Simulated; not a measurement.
# BFH6Si2: energies of removing a hydrogen

Aim: energies of removing a hydrogen, for BFH6Si2, run from a script.

Computed with the Python package of the program. Level of theory: MP2/def2-TZVP.

**1. Starting point**

Bond lengths: F1–Si2 1.658 Å, Si2–B3 1.916 Å, B3–Si4 1.955 Å, Si2–H5 1.483 Å, Si2–H6 1.483 Å, B3–H7 1.203 Å, Si4–H8 1.471 Å, Si4–H9 1.551 Å, Si4–H10 1.414 Å. Angles (14 of 15 angles, heavy atoms first): F1–Si2–B3 106.9°, Si2–B3–Si4 121.7°, F1–Si2–H5 111.0°, F1–Si2–H6 110.4°, B3–Si2–H5 108.9°, B3–Si2–H6 110.2°, Si2–B3–H7 121.8°, Si4–B3–H7 116.2°, B3–Si4–H8 107.8°, B3–Si4–H9 107.5°, B3–Si4–H10 114.1°, H5–Si2–H6 109.5°, H8–Si4–H9 107.7°, H8–Si4–H10 111.1°.

The script holds or builds the structure itself.

**2. Script**

run_bde.py reads:

```python
import dft as az


def single_point(molecule, charge=0, unpaired=0):
    calc = (
        molecule.calculation()
        .basis(gaussian="def2-TZVP")
        .correlation("MP2")
    )
    if charge:
        calc = calc.charge(charge)
    if unpaired:
        calc = calc.spin("collinear", total=unpaired)
    report = calc.run(threads=1).report
    if report["published_state_doubts"]:
        print("  doubts:", report["published_state_doubts"])
    return report["free_energy_ev"]

GEOMETRY = """
F    -2.32700    0.57430   -0.46780
Si   -0.84530    1.28440   -0.69010
B     0.45510   -0.12200   -0.65770
Si    0.74370   -1.21970    0.93440
H    -0.77690    1.97060   -2.00340
H    -0.57190    2.26060    0.39220
H     1.21340   -0.30560   -1.57380
H     0.46190   -2.61810    0.57430
H    -0.30240   -0.78640    1.99400
H     2.03250   -1.08930    1.50070
"""

def without(molecule, index):
    rest = az.Crystal.molecule()
    for i, site in enumerate(molecule.cartesian_sites):
        if i != index:
            rest = rest.atom(site.symbol, site.position_ang)
    return rest

geometry = az.Crystal.molecule()
for line in GEOMETRY.strip().splitlines():
    symbol, *xyz = line.split()
    geometry = geometry.atom(symbol, [float(v) for v in xyz])

whole = single_point(geometry, 0)
hydrogen = single_point(az.Crystal.molecule().atom("H", (0, 0, 0)), 0, 1)
print(f"E(molecule) = {whole:.5f} eV, E(H) = {hydrogen:.5f} eV")
for index in [5, 6, 9]:
    radical = single_point(without(geometry, index), 0, 1)
    print(f"H{index}: homolysis {96.485332 * (radical + hydrogen - whole):.1f} kJ/mol")
    anion = single_point(without(geometry, index), -1)
    print(f"H{index}: loss of a proton {96.485332 * (anion - whole):.1f} kJ/mol")
```

**3. What the engine is handed**

The package turns the script's settings into the engine's input (first run):

```yaml
crystal:
  periodic: [false, false, false]
  atoms:
    - { symbol: F, position_ang: [-2.327, 0.5743, -0.4678] }
    - { symbol: Si, position_ang: [-0.8453, 1.2844, -0.6901] }
    - { symbol: B, position_ang: [0.4551, -0.122, -0.6577] }
    - { symbol: Si, position_ang: [0.7437, -1.2197, 0.9344] }
    - { symbol: H, position_ang: [-0.7769, 1.9706, -2.0034] }
    - { symbol: H, position_ang: [-0.5719, 2.2606, 0.3922] }
    - { symbol: H, position_ang: [1.2134, -0.3056, -1.5738] }
    - { symbol: H, position_ang: [0.4619, -2.6181, 0.5743] }
    - { symbol: H, position_ang: [-0.3024, -0.7864, 1.994] }
    - { symbol: H, position_ang: [2.0325, -1.0893, 1.5007] }
basis:
  gaussian:
    orbitals: def2-TZVP
correlation:
  method: mp2
```

**4. Running it**

Command:

```bash
python run_bde.py
```

Standard output:

```text
E(molecule) = -19214.93746 eV, E(H) = -13.60052 eV
H5: homolysis 371.6 kJ/mol
H5: loss of a proton 1513.5 kJ/mol
H6: homolysis 418.3 kJ/mol
H6: loss of a proton 1646.2 kJ/mol
H9: homolysis 350.5 kJ/mol
H9: loss of a proton 1458.6 kJ/mol
```

Wall time 50 s (1 thread of Arm Neoverse V1, shared host); peak memory 0.41 GiB.

**5. Inputs of later runs**

The engine's inputs for some of the other runs:

Run 2, against run 1:

```diff
@@ -4,10 +4 @@
-    - { symbol: F, position_ang: [-2.327, 0.5743, -0.4678] }
-    - { symbol: Si, position_ang: [-0.8453, 1.2844, -0.6901] }
-    - { symbol: B, position_ang: [0.4551, -0.122, -0.6577] }
-    - { symbol: Si, position_ang: [0.7437, -1.2197, 0.9344] }
-    - { symbol: H, position_ang: [-0.7769, 1.9706, -2.0034] }
-    - { symbol: H, position_ang: [-0.5719, 2.2606, 0.3922] }
-    - { symbol: H, position_ang: [1.2134, -0.3056, -1.5738] }
-    - { symbol: H, position_ang: [0.4619, -2.6181, 0.5743] }
-    - { symbol: H, position_ang: [-0.3024, -0.7864, 1.994] }
-    - { symbol: H, position_ang: [2.0325, -1.0893, 1.5007] }
+    - { symbol: H, position_ang: [0.0, 0.0, 0.0] }
@@ -16,0 +8,3 @@
+magnetization:
+  spin_polarized: true
+  initial_magnetization: 1.0
```

Run 4, against run 1:

```diff
@@ -9 +8,0 @@
-    - { symbol: H, position_ang: [-0.5719, 2.2606, 0.3922] }
@@ -16,0 +16 @@
+total_charge: -1.0
```

Run 7, against run 1:

```diff
@@ -13 +12,0 @@
-    - { symbol: H, position_ang: [2.0325, -1.0893, 1.5007] }
@@ -16,0 +16,3 @@
+magnetization:
+  spin_polarized: true
+  initial_magnetization: 1.0
```

**6. What the script built**

Run 8 starts from these 9 atoms:

```xyz
9

F    -2.327    0.574   -0.468
Si   -0.845    1.284   -0.690
B     0.455   -0.122   -0.658
Si    0.744   -1.220    0.934
H    -0.777    1.971   -2.003
H    -0.572    2.261    0.392
H     1.213   -0.306   -1.574
H     0.462   -2.618    0.574
H    -0.302   -0.786    1.994
```

**7. The runs side by side**

From the records of these 8 runs:

```tsv
run	system	unpaired or total moment	energy (eV)	<S²>	iterations in all	CPU time (s)
1	BFH6Si2	not set	-19214.9375	0.00	14	4.2
2	H	1	-13.6005	0.75	10	0.01
3	BFH5Si2	1	-19197.4859	0.78	16	6.8
4	BFH5Si2, charge -1	not set	-19199.2515	0.00	22	4.9
5	BFH5Si2	1	-19197.0012	0.76	38	14
6	BFH5Si2, charge -1	not set	-19197.8755	0.00	45	7.8
7	BFH5Si2	1	-19197.7042	0.79	15	6.8
8	BFH5Si2, charge -1	not set	-19199.8200	0.00	20	4.4
```

Totals carry meaning only in balanced differences at one level of theory.

**8. Outcome**

```
                                              quantity                              value
weakest bond to hydrogen among those tried (homolysis)  H9 (counted from 0), 350.5 kJ/mol
            easiest loss of a proton among those tried                  H9, 1458.6 kJ/mol
                                         runs compared                                  8
```

What this shows: The fragments aren't relaxed and zero-point energy is left out, so these aren't bond dissociation enthalpies. Losing a bare proton in the gas phase costs far more than homolysis, as charges must be parted. All 8 runs converged (10 to 45 cycles). Reading the output:
- The geometry is a force-field or estimated start, not a minimum of this method, and the basis set is short of its limit. All parts are taken at fixed geometry, without zero-point energy.
- Anions want diffuse functions, which this basis lacks.
